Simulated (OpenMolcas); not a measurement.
# Cr²⁺ among point charges: CASSCF levels and susceptibility

Aim: the splitting of the states of Cr²⁺ in the field of 4 point charges, its lowest levels with spin-orbit coupling and its magnetic susceptibility.

Program: OpenMolcas 26.06. Level of theory: state-averaged CASSCF, spin-orbit coupling by RASSI with atomic mean-field integrals. These are calculated values, not measurements, unless marked.

1 further run of the same task is left out (it didn't finish).

## (1) What is computed

- Species: Cr²⁺ (chromium, Z = 24, 22 electrons)
- Basis: ANO-RCC-VTZP [6s5p3d2f1g], 59 functions
- Scalar Hamiltonian: DKH2, point nucleus
- Inactive shells: 1s 2s 2p 3s 3p
- Active space: 4 electrons in 5 orbitals (3d)
- Some configurations of this space: 3d⁴
- Orbitals: optimised for each spin and parity, averaged over all roots

The outer shells:

3d4
```
3d [↑ ][↑ ][↑ ][↑ ][  ]
```

The ion sits among 4 point charges of -1.95 e arranged as a square (D4h), 1.76 Å from the ion. The active orbitals were held to one l.

Each step is its own input file, run in one work folder so that later steps find the files of earlier ones. Labels, J, g values, rates, χT and fits are worked out afterwards by a script from the matrices that RASSI stores. The input lists half of the charges; inversion (Group=XYZ) makes the rest.

## (2) One- and two-electron integrals

Input file a.inp:

```
&GATEWAY
Coord
1

Cr 0.0 0.0 0.0
Basis=ANO-RCC-VTZP
Group=XYZ
NoMove
AngMom=0.0 0.0 0.0
AMFI
XField
2 Angstrom 0
1.760000 0.000000 0.000000 -1.950000
0.000000 1.760000 0.000000 -1.950000
&SEWARD
```

The run is started by

```console
$ OMP_NUM_THREADS=1 MOLCAS_MEM=1689 MOLCAS_PROJECT=a pymolcas a.inp > a.log
```

What it wrote:

```text
Basis set label: CR.ANO-RCC...6S5P3D2F1G.

      Electronic valence basis set:
      ------------------
      Associated Effective Charge  24.000000 au
      Associated Actual Charge     24.000000 au
      Nuclear Model: Point charge

      Shell  nPrim  nBasis  Cartesian Spherical Contaminant
         s      21       6        X
         p      15       5        X
         d      10       3                 X
         f       6       2                 X
         g       4       1                 X
                  Relativistic Douglas-Kroll-Hess integrals:
                    - DKH order of Hamiltonian: 2
                    - DKH order of Properties : 0
                  Atomic mean-field integrals
```

## (3) CASSCF: quintets of even parity, 5 roots

Input file a.inp:

```
&RASSCF
FileOrb=start.orb
Symmetry=1
Spin=5
nActEl=4 0 0
Inactive=3 6
Ras2=5 0
CIRoot=5 5 1
SDav=5
CIMx=300
Iter=120 100
PrWF=0.3
OrbListing=Nothing
MaxOrb=0
SupSym
1
15 4 5 6 7 8 12 13 14 15 16 17 18 19 20 21
0
>>> COPY $Project.JobIph JOB001
```

start.orb holds the contracted functions of the basis, ordered by shell, or the orbitals of the step before.

What it wrote (excerpt; [...] marks lines left out):

```text
[...]
      Number of active orbitals                  5
[...]
      Spin quantum number                      2.0
[...]
      Active orbitals                            5   0
[...]
      Number of CSFs                             5
      Number of root(s) required                 5
[...]
      Convergence after 12 iterations
[...]
      Natural orbitals and occupation numbers for root  1
      sym 1:   1.000000   0.000000   1.000000   1.000000   1.000000
      Natural orbitals and occupation numbers for root  2
      sym 1:   0.000000   1.000000   1.000000   1.000000   1.000000
      Natural orbitals and occupation numbers for root  3
      sym 1:   1.000000  -0.000000   1.000000   1.000000   1.000000
::    RASSCF root number  1 Total energy:  -1053.66877871
::    RASSCF root number  2 Total energy:  -1053.63071912
::    RASSCF root number  3 Total energy:  -1053.56002854
::    RASSCF root number  4 Total energy:  -1053.56002854
::    RASSCF root number  5 Total energy:  -1053.55783238
```

## (4) Reference wave functions, triplets of even parity, 45 roots

Input file a.inp:

```
&RASSCF
FileOrb=start.orb
Symmetry=1
Spin=3
nActEl=4 0 0
Inactive=3 6
Ras2=5 0
CIRoot=45 45 1
SDav=45
CIMx=300
Iter=120 100
PrWF=0.3
OrbListing=Nothing
MaxOrb=0
SupSym
1
15 4 5 6 7 8 12 13 14 15 16 17 18 19 20 21
0
>>> COPY $Project.JobIph JOB002
```

What it wrote (excerpt; [...] marks lines left out):

```text
[...]
      Number of active orbitals                  5
[...]
      Spin quantum number                      1.0
[...]
      Active orbitals                            5   0
[...]
      Number of CSFs                            45
      Number of root(s) required                45
[...]
      Convergence after 10 iterations
[...]
      Natural orbitals and occupation numbers for root  1
      sym 1:   0.198423   0.055861   0.925085   1.770751   1.049880
      Natural orbitals and occupation numbers for root  2
      sym 1:   0.198423   0.055861   1.770751   0.925085   1.049880
      Natural orbitals and occupation numbers for root  3
      sym 1:   0.794918   0.033501   1.182288   0.994647   0.994647
::    RASSCF root number  1 Total energy:  -1053.58536460
::    RASSCF root number  2 Total energy:  -1053.58536460
::    RASSCF root number  3 Total energy:  -1053.57643876
[...]
::    RASSCF root number 27 Total energy:  -1053.45821255
::    RASSCF root number 28 Total energy:  -1053.45549346
::    RASSCF root number 29 Total energy:  -1053.44428231
::    RASSCF root number 30 Total energy:  -1053.44428231
```

## (5) Reference wave functions, singlets of even parity, 50 roots

Input file a.inp:

```
&RASSCF
FileOrb=start.orb
Symmetry=1
Spin=1
nActEl=4 0 0
Inactive=3 6
Ras2=5 0
CIRoot=50 50 1
SDav=50
CIMx=300
Iter=120 100
PrWF=0.3
OrbListing=Nothing
MaxOrb=0
SupSym
1
15 4 5 6 7 8 12 13 14 15 16 17 18 19 20 21
0
>>> COPY $Project.JobIph JOB003
```

What it wrote (excerpt; [...] marks lines left out):

```text
[...]
      Number of active orbitals                  5
[...]
      Spin quantum number                      0.0
[...]
      Active orbitals                            5   0
[...]
      Number of CSFs                            50
      Number of root(s) required                50
[...]
      Convergence after 10 iterations
[...]
      Natural orbitals and occupation numbers for root  1
      sym 1:   0.063681   0.111053   0.120455   1.852405   1.852405
      Natural orbitals and occupation numbers for root  2
      sym 1:   0.039344   0.920049   0.201200   1.068829   1.770578
      Natural orbitals and occupation numbers for root  3
      sym 1:   0.039344   0.201200   0.920049   1.770578   1.068829
::    RASSCF root number  1 Total energy:  -1053.56146590
::    RASSCF root number  2 Total energy:  -1053.55091421
::    RASSCF root number  3 Total energy:  -1053.55091421
[...]
::    RASSCF root number 27 Total energy:  -1053.42624697
::    RASSCF root number 28 Total energy:  -1053.42248833
::    RASSCF root number 29 Total energy:  -1053.39957292
::    RASSCF root number 30 Total energy:  -1053.39957292
```

## (6) RASSI: spin-orbit coupling between the states

Input file a.inp:

```
&RASSI
NrOfJobIphs=3 5 45 50
1 2 3 4 5
1 2 3 4 5 6 7 8 9 10 11 12 13 14 15 16 17 18 19 20 21 22 23 24 25 26 27
28 29 30 31 32 33 34 35 36 37 38 39 40 41 42 43 44 45
1 2 3 4 5 6 7 8 9 10 11 12 13 14 15 16 17 18 19 20 21 22 23 24 25 26 27
28 29 30 31 32 33 34 35 36 37 38 39 40 41 42 43 44 45 46 47 48 49 50
IphNames
JOB001
JOB002
JOB003
EJob
SpinOrbit
DIPRint=1.0
SOCoupling=1000.0
Subsets=2
Property=9
'ANGMOM' 1 'ANGMOM' 2 'ANGMOM' 3 'MLTPL  1' 1 'MLTPL  1' 2 'MLTPL  1' 3
'AMFI' 1 'AMFI' 2 'AMFI' 3
SOProperty=3
'ANGMOM' 1 'ANGMOM' 2 'ANGMOM' 3
```

What it wrote:

```text
SPIN-FREE ENERGIES:
  (Shifted by EMIN (a.u.) =      -1053.6687787127)

 SF State       Relative EMIN(au)   Rel lowest level(eV)    D:o, cm**(-1)      L_eff

     1             0.0000000000        0.0000000000              0.0000         2.0
     2             0.0380595912        1.0356542373           8353.1148         2.0
     6             0.0834141142        2.2698136812          18307.2820         3.6
     7             0.0834141142        2.2698136812          18307.2820         3.6
     8             0.0923399531        2.5126981298          20266.2772         4.4
     9             0.0933489209        2.5401535428          20487.7200         4.5
    10             0.1015605548        2.7636034843          22289.9653         4.0
    11             0.1015605548        2.7636034843          22289.9653         4.0
    12             0.1026664921        2.7936975703          22532.6905         4.3
    51             0.1073128177        2.9201305310          23552.4411         4.9
     3             0.1087501732        2.9592429671          23867.9042         2.0
     4             0.1087501732        2.9592429671          23867.9042         2.0
    13             0.1101028278        2.9960505743          24164.7775         3.3
     5             0.1109463345        3.0190035618          24349.9059         2.0
    52             0.1178645056        3.2072565855          25868.2689         5.4
    53             0.1178645056        3.2072565855          25868.2689         5.4
    14             0.1213934453        3.3032839289          26642.7817         2.9
    15             0.1245700509        3.3897237698          27339.9660         3.0
    16             0.1245700509        3.3897237698          27339.9660         3.0
    17             0.1283266184        3.4919451789          28164.4373         3.8
    54             0.1318901983        3.5889151293          28946.5527         5.6
    18             0.1359663823        3.6998337461          29841.1716         4.2
    20             0.1363800296        3.7110896606          29931.9567         4.2
    19             0.1363800296        3.7110896606          29931.9567         4.2
    21             0.1371044015        3.7308008252          30090.9380         3.2
    55             0.1389402080        3.7807556660          30493.8509         3.7
    56             0.1434214623        3.9026968076          31477.3726         4.5
    22             0.1473174080        4.0087108896          32332.4338         3.6
    57             0.1504006880        4.0926112121          33009.1355         4.5
    58             0.1504006880        4.0926112121          33009.1355         4.5
    23             0.1597790960        4.3478106944          35067.4582         3.2
    24             0.1597790960        4.3478106944          35067.4582         3.2
    59             0.1598705604        4.3502995672          35087.5323         4.4
    60             0.1609247818        4.3789863940          35318.9072         3.0
    61             0.1679751006        4.5708353408          36866.2733         4.1
    62             0.1692618419        4.6058493562          37148.6804         4.0
    63             0.1692618419        4.6058493562          37148.6804         4.0
    64             0.1696550103        4.6165480132          37234.9708         4.4
    25             0.1723463478        4.6897830371          37825.6511         4.0
    26             0.1742652770        4.7419997622          38246.8074         3.4
Eigenvalues of complex Hamiltonian:
   -----------------------------------
  (Shifted by EMIN (a.u.) =      -1053.6687787127)

 SO State       Relative EMIN(au)   Rel lowest level(eV)    D:o, cm**(-1)     J-value

     1            -0.0000815609        0.0000000000              0.0000         1.5
     2            -0.0000815299        0.0000008456              0.0068         1.5
     3            -0.0000449352        0.0009966381              8.0384         2.2
     4            -0.0000449352        0.0009966381              8.0384         2.2
     5            -0.0000327240        0.0013289203             10.7185         2.3
     6             0.0380127085        1.0365978802           8360.7257         2.4
     7             0.0380214049        1.0368345215           8362.6344         2.2
     8             0.0380214049        1.0368345215           8362.6344         2.2
     9             0.0380474167        1.0375423373           8368.3433         1.6
    10             0.0380474879        1.0375442751           8368.3589         1.6
    11             0.0831671626        2.2653131702          18270.9829         3.5
    12             0.0833554239        2.2704360211          18312.3015         3.5
    13             0.0833805545        2.2711198590          18317.8170         3.6
    14             0.0833805545        2.2711198590          18317.8170         3.6
    15             0.0833881377        2.2713262096          18319.4813         3.5
    16             0.0833907035        2.2713960279          18320.0445         3.5
    17             0.0922399570        2.5121964835          20262.2311         3.9
    18             0.0922399570        2.5121964836          20262.2311         3.9
    19             0.0922807157        2.5133055841          20271.1766         4.0
    20             0.0932537469        2.5397831114          20484.7323         4.2
    21             0.0932537469        2.5397831115          20484.7323         4.2
    22             0.0933148444        2.5414456594          20498.1416         4.4
    23             0.1008477706        2.7464270229          22151.4278         3.5
    24             0.1009265139        2.7485697384          22168.7100         3.5
    25             0.1014669129        2.7632747448          22287.3139         3.5
    26             0.1014669129        2.7632747448          22287.3139         3.5
    27             0.1020358157        2.7787553791          22412.1736         3.5
    28             0.1020891885        2.7802077263          22423.8876         3.0
    29             0.1025317150        2.7922494855          22521.0109         2.9
    30             0.1025317150        2.7922494855          22521.0109         2.9
    31             0.1026176891        2.7945889610          22539.8801         3.4
    32             0.1074330553        2.9256217481          23596.7308         4.9
    33             0.1078218294        2.9362008319          23682.0568         1.8
    34             0.1078561425        2.9371345388          23689.5877         1.5
    35             0.1078561425        2.9371345388          23689.5877         1.5
    36             0.1084774861        2.9540421589          23825.9568         2.7
    37             0.1085339930        2.9555797901          23838.3587         2.6
    38             0.1085339930        2.9555797901          23838.3587         2.6
    39             0.1087491502        2.9614345154          23885.5802         2.2
    40             0.1087660024        2.9618930878          23889.2788         2.2
    41             0.1092040059        2.9738117691          23985.4095         2.2
Weights of the five most important spin-orbit-free states for each spin-orbit state.

 SO State  Total energy (au)           Spin-free states, spin, and weights
 -------------------------------------------------------------------------------------------------------
    1        -0.000082       1 2.0  0.9986    2 2.0  0.0010   16 1.0  0.0001   15 1.0  0.0001    6 1.0  0.0001
    2        -0.000082       1 2.0  0.9986    2 2.0  0.0010   16 1.0  0.0001   15 1.0  0.0001    6 1.0  0.0001
    3        -0.000045       1 2.0  0.9994    2 2.0  0.0003    7 1.0  0.0001   16 1.0  0.0001   15 1.0  0.0000
    4        -0.000045       1 2.0  0.9994    2 2.0  0.0003    6 1.0  0.0001   15 1.0  0.0001   16 1.0  0.0000
    5        -0.000033       1 2.0  0.9997   17 1.0  0.0000   18 1.0  0.0000   15 1.0  0.0000   16 1.0  0.0000
    6         0.038013       2 2.0  0.9994   14 1.0  0.0002    7 1.0  0.0001    6 1.0  0.0001    3 2.0  0.0000
    7         0.038021       2 2.0  0.9991    1 2.0  0.0003   14 1.0  0.0002    6 1.0  0.0001    7 1.0  0.0001
    8         0.038021       2 2.0  0.9991    1 2.0  0.0003   14 1.0  0.0002    7 1.0  0.0001    6 1.0  0.0001
    9         0.038047       2 2.0  0.9983    1 2.0  0.0010    6 1.0  0.0002    7 1.0  0.0002   23 1.0  0.0001
   10         0.038047       2 2.0  0.9983    1 2.0  0.0010    6 1.0  0.0001    7 1.0  0.0001   23 1.0  0.0001
   11         0.083167       6 1.0  0.4957    7 1.0  0.4957   51 0.0  0.0049   13 1.0  0.0010   55 0.0  0.0009
   12         0.083355       7 1.0  0.4990    6 1.0  0.4990   56 0.0  0.0006    5 2.0  0.0004   19 1.0  0.0001
```

These steps took 22 s in all on 1 thread of Arm Neoverse V2, shared host.

States without spin-orbit coupling:

| state | degeneracy | E (cm-1) | free-ion L (%) |
| --- | --- | --- | --- |
| 5B1 | 1 | 0 | D (100) |
| 5B2 | 1 | 8353 | D (100) |
| 3E | 2 | 18307 | H (39) |
| 3A2 | 1 | 20266 | H (59) |
| 3B1 | 1 | 20488 | H (65) |
| 3E | 2 | 22290 | H (39) |
| 3A1 | 1 | 22533 | G (51) |
| 1A1 | 1 | 23552 | I (60) |
| 5E | 2 | 23868 | D (100) |
| 3A2 | 1 | 24165 | P (37) |
| 5A1 | 1 | 24350 | D (100) |
| 1E | 2 | 25868 | I (73) |
| 3B1 | 1 | 26643 | F (49) |
| 3E | 2 | 27340 | F (61) |
| 3B2 | 1 | 28164 | F (42) |
| 1B1 | 1 | 28947 | I (82) |
| 3B2 | 1 | 29841 | H (60) |
| 3E | 2 | 29932 | H (44) |
| 3A2 | 1 | 30091 | P (55) |
| 1A1 | 1 | 30494 | D (35) |
| 1B2 | 1 | 31477 | I (38) |
| 3A1 | 1 | 32332 | G (56) |
| 1E | 2 | 33009 | G (54) |
| 3E | 2 | 35067 | P (33) |

With spin-orbit coupling:

| E (cm-1) | Degeneracy | Label | 2S+1 | g |
| --- | --- | --- | --- | --- |
| 0.0 | 2 |  | 5 | 0.00 0.00 7.75 |
| 8.0 | 2 | E | 5 | 0.00 0.00 3.88 |
| 10.7 | 1 | B1 | 5 |  |
| 8361 | 1 | B2 | 5 |  |
| 8363 | 2 | E | 5 | 0.00 0.00 4.13 |
| 8368 | 2 |  | 5 | 0.00 0.00 8.26 |
| 18271 | 1 | A1 | 3 |  |
| 18312 | 1 | B2 | 3 |  |
| 18318 | 2 | E | 3 | 0.00 0.00 1.11 |
| 18319 | 1 | B1 | 3 |  |
| 18320 | 1 | A2 | 3 |  |
| 20262 | 2 | E | 3 | 0.00 0.00 3.70 |
| 20271 | 1 | A1 | 3 |  |
| 20485 | 2 | E | 3 | 0.00 0.00 3.73 |
| 20498 | 1 | B2 | 3 |  |
| 22151 | 1 | B1 | 3 |  |
| 22169 | 1 | B2 | 3 |  |
| 22287 | 2 | E | 3 | 0.00 0.00 2.48 |
| 22412 | 1 | A1 | 3 |  |
| 22424 | 1 | A2 | 3 |  |
| 22521 | 2 | E | 3 | 0.00 0.00 3.22 |
| 22540 | 1 | A2 | 3 |  |
| 23597 | 1 | A1 | 1 |  |
| 23682 | 1 | A1 | 5 |  |

The table of states holds 24 of 76 computed; the rest, higher up, is left out. Principal g values are given for doublets only; a zero marks a field direction without first-order Zeeman splitting.

Powder χT (cm³ K/mol): 2.22 at 2 K, 2.59 at 5 K, 2.81 at 10 K, 2.89 at 20 K, 2.93 at 50 K, 2.94 at 100 K, 2.95 at 150 K, 2.95 at 200 K, 2.96 at 250 K, 2.96 at 300 K.

Orbitals of the lowest block (energies include the constant potential of the surroundings):

| shell | space | energy (hartree) | mean occupation | ⟨r²⟩ (bohr²) |
| --- | --- | --- | --- | --- |
| 1s | inactive | -220.5649 | 2.000 | 0.00539 |
| 2s | inactive | -25.1169 | 2.000 | 0.100 |
| 2p | inactive | -20.7549 | 6.000 | 0.0824 |
| 3s | inactive | -1.8721 | 2.000 | 0.929 |
| 3p | inactive | -0.5824 | 6.000 | 1.08 |
| 3d | RAS2 |  | 4.000 | 2.02 |

## (7) What came out

| quantity | value |
| --- | --- |
| method | CASSCF |
| spin-free ground state | 5B1, 1-fold in its orbital part |
| first state of the same spin within the active space | 5B2 at 8350 cm⁻¹ |
| lowest level | 2-fold, g = 0.00, 0.00, 7.75 |
| next level | 8.0 cm⁻¹ |
| χT at 300 K | 2.96 cm³ K/mol |
| effective moment at 300 K | 4.87 μB |

**Reading.** The spin-free ground state (5B1) comes to 100 % from free-ion D terms and keeps the highest spin of the shell. χT at 300 K is 2.96, against 3.01 cm³ K/mol for the spin alone; near agreement at one temperature doesn't show that the orbital moment is quenched. An active space of the d shell alone favours high spin; real ions in strong fields can be low spin. The field of point charges can differ much from that of real complexes. With metal d orbitals alone active, the gaps between spin states are rough; where two lie within a few thousand cm-1, their order is open. Point charges carry no covalency, so the field is a model and not that of real ligands.
